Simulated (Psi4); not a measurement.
**C2H2BF+ (SMILES [CH+]=[C]BF): UCAM-B3LYP/def2-SVPD**

What is the vertical ionisation energy of C2H2BF+ at UCAM-B3LYP/def2-SVPD? 

The calculation is run with Psi4 1.11.

## (1) The structure to begin with

C2H2BF+ has 6 atoms, charge +1, and is taken as a doublet. SMILES: `[CH+]=[C]BF`. The coordinates come from a GFN2-xTB relaxation.

Bond lengths: C1–C2 1.217 Å, C2–B3 1.497 Å, B3–F4 1.266 Å, C1–H5 1.067 Å, B3–H6 1.214 Å. Angles: C1–C2–B3 178.7°, C2–B3–F4 133.1°, C2–C1–H5 171.3°, C2–B3–H6 107.5°, F4–B3–H6 119.4°.

## (2) The energy at UCAM-B3LYP/def2-SVPD

c2h2bf.xyz reads:

```xyz
6
C2H2BF
C     -0.487740     0.880300    -1.230320
C     -0.112030     0.212570    -0.284970
B      0.331970    -0.634170     0.866950
F      0.028170    -1.802160     1.248600
H     -0.908920     1.338300    -2.097670
H      1.148550     0.005160     1.497400
```

c2h2bf.py reads:

```python
import psi4

psi4.set_memory(1600000000)
psi4.set_num_threads(1)
psi4.set_output_file('run.log', False)

with open('c2h2bf.xyz') as f:
    atoms = ''.join(f.readlines()[2:])
mol = psi4.geometry('1 2\n' + atoms + 'symmetry c1\nno_reorient\nno_com')

options = {'basis': 'def2-SVPD', 'reference': 'uks', 'puream': True, 'e_convergence': 1e-09, 'd_convergence': 1e-08, 'scf_type': 'pk', 'dft_radial_points': 99, 'dft_spherical_points': 590, 'maxiter': 200}
psi4.set_options(options)

energy_value, wavefunction = psi4.energy('cam-b3lyp', return_wfn=True)
psi4.oeprop(wavefunction, 'MULLIKEN_CHARGES', 'DIPOLE', 'LOWDIN_CHARGES')
print(f'total energy {energy_value:.8f} hartree = {energy_value * 27.211386:.5f} eV')
```

Started as:

```
$ python c2h2bf.py
```

run.log:

```text
[...]
  Running in c1 symmetry.
[...]
  Nuclear repulsion =   82.962162578352419
[...]
  Multiplicity = 2
[...]
  Nalpha       = 14
  Nbeta        = 13
[...]
    Number of basis functions: 99
[...]
   @UKS iter   1:  -201.35847503103923   -3.67652e-01   4.02261e-03 ADIIS/DIIS
[...]
   @UKS iter  17:  -201.44915312630616   -8.64020e-12   7.99669e-09 DIIS
[...]
   @S^2 Observed:                7.595542297E-01
[...]
    Orbital Energies [Eh]
    ---------------------
    Alpha Occupied:
       1A    -25.028520     2A    -10.629889     3A    -10.598338
       4A     -7.169538     5A     -1.540357     6A     -1.175415
       7A     -0.950630     8A     -0.890245     9A     -0.851385
      10A     -0.812284    11A     -0.784709    12A     -0.708141
      13A     -0.680974    14A     -0.661588
    Alpha Virtual:
      15A     -0.283993    16A     -0.242743    17A     -0.123098
      18A     -0.113656    19A     -0.096600    20A     -0.076484
      21A     -0.059884    22A     -0.020785    23A     -0.007266
      24A     -0.005009    25A      0.000426    26A      0.007607
[...]
  @UKS Final Energy:  -201.44915312630616
   => Energetics <=
    Nuclear Repulsion Energy =             82.9621625783524195
    One-Electron Energy =                -431.7940547163258316
    Two-Electron Energy =                 166.1873403315827602
    DFT Exchange-Correlation Energy =     -18.8046013199155304
    Empirical Dispersion Energy =           0.0000000000000000
    VV10 Nonlocal Energy =                  0.0000000000000000
    Total Energy =                       -201.4491531263061574
[...]
 Multipole Moments:
 ------------------------------------------------------------------------------------
     Multipole            Electronic (a.u.)      Nuclear  (a.u.)        Total (a.u.)
 ------------------------------------------------------------------------------------
 L = 1.  Multiply by 2.5417464519 to convert [e a0] to [Debye]
 Dipole X            :          2.5298266           -2.7318070           -0.2019803
 Dipole Y            :         22.5393019          -21.7122162            0.8270857
 Dipole Z            :        -11.9271796           11.1118542           -0.8153254
 Magnitude           :                                                    1.1788225
[...]
  Mulliken Charges: (a.u.)
   Center  Symbol    Alpha    Beta     Spin     Total
       1     C     3.33280  2.81000  0.52280 -0.14280
       2     C     2.61160  2.33373  0.27787  1.05467
       3     B     2.48651  2.47005  0.01647  0.04344
       4     F     4.60571  4.57797  0.02774 -0.18368
       5     H     0.52723  0.53803 -0.01080 -0.06526
       6     H     0.43615  0.27022  0.16593  0.29363
   Total alpha = 14.00000, Total beta = 13.00000, Total charge =  1.00000
  Lowdin Charges: (a.u.)
   Center  Symbol    Alpha    Beta     Spin     Total
[...]
```

Standard output:

```text
total energy -201.44915313 hartree = -5481.71067 eV
```

It took 24 s on 1 thread of AMD EPYC 9R45 (Zen 5), shared host; peak memory 0.79 GiB.

## (3) Singlet [C2H2BF]2+ at the same level

job.in reads:

```
memory 1600 MB

molecule molecule1 {
  2 1
  C     -0.487740     0.880300    -1.230320
  C     -0.112030     0.212570    -0.284970
  B      0.331970    -0.634170     0.866950
  F      0.028170    -1.802160     1.248600
  H     -0.908920     1.338300    -2.097670
  H      1.148550     0.005160     1.497400
  symmetry c1
  no_reorient
  no_com
}

set globals {
  basis                def2-SVPD
  puream               true
  e_convergence        1e-09
  d_convergence        1e-08
  scf_type             pk
  dft_radial_points    99
  dft_spherical_points 590
}

E, wfn = energy("cam-b3lyp", return_wfn=True)
oeprop(wfn, "LOWDIN_CHARGES", "WIBERG_LOWDIN_INDICES", "MAYER_INDICES", title="CAM-B3LYP")
```

Started as:

```
$ psi4 -i job.in -o job.out -n 1
```

job.out:

```text
[...]
  Running in c1 symmetry.
[...]
  Nuclear repulsion =   82.962162578352419
[...]
  Multiplicity = 1
[...]
  Nalpha       = 13
  Nbeta        = 13
[...]
    Number of basis functions: 99
[...]
   @RKS iter   1:  -200.60583209634771    3.84991e-01   3.91079e-03 ADIIS/DIIS
[...]
   @RKS iter  13:  -200.72635888765089   -1.65130e-11   9.36953e-09 DIIS
[...]
    Orbital Energies [Eh]
    ---------------------
    Doubly Occupied:
       1A    -25.307507     2A    -10.952023     3A    -10.913679
       4A     -7.470154     5A     -1.803965     6A     -1.462651
       7A     -1.228688     8A     -1.157848     9A     -1.113316
      10A     -1.075638    11A     -1.042442    12A     -0.962814
      13A     -0.944420
[...]
  @RKS Final Energy:  -200.72635888765089
   => Energetics <=
    Nuclear Repulsion Energy =             82.9621625783524195
    One-Electron Energy =                -423.7829508613889402
    Two-Electron Energy =                 158.6403606236712847
    DFT Exchange-Correlation Energy =     -18.5459312282856637
    Empirical Dispersion Energy =           0.0000000000000000
    VV10 Nonlocal Energy =                  0.0000000000000000
    Total Energy =                       -200.7263588876508891
[...]
 Multipole Moments:
 ------------------------------------------------------------------------------------
     Multipole            Electronic (a.u.)      Nuclear  (a.u.)        Total (a.u.)
 ------------------------------------------------------------------------------------
 L = 1.  Multiply by 2.5417464519 to convert [e a0] to [Debye]
 Dipole X            :          2.7700830           -2.7318070            0.0382760
 Dipole Y            :         22.6342891          -21.7122162            0.9220729
 Dipole Z            :        -11.6747997           11.1118542           -0.5629455
 Magnitude           :                                                    1.0810139
[...]
```

Run time: 12 s. Hardware: 1 thread of AMD EPYC 9R45 (Zen 5), shared host; peak memory 0.79 GiB.

## (4) Results

Level: UCAM-B3LYP/def2-SVPD.

```
                                            quantity          value
                       doublet C2H2BF+: total energy  -201.44915 Eh
 doublet C2H2BF+: HOMO energy (highest over α and β)      -17.69 eV
  doublet C2H2BF+: LUMO energy (lowest over α and β)      -12.16 eV
                               doublet C2H2BF+: ⟨S²⟩          0.760
                    singlet [C2H2BF]2+: total energy  -200.72636 Eh
                     singlet [C2H2BF]2+: HOMO energy      -25.70 eV
                     singlet [C2H2BF]2+: LUMO energy      -21.00 eV
                   singlet [C2H2BF]2+: HOMO–LUMO gap        4.70 eV
vertical ionisation energy (to the singlet dication)      19.668 eV
```

**Reading.** Removing an electron at fixed nuclei costs 19.67 eV (1898 kJ/mol). Only the singlet of the ionised species was computed; a triplet could lie lower.
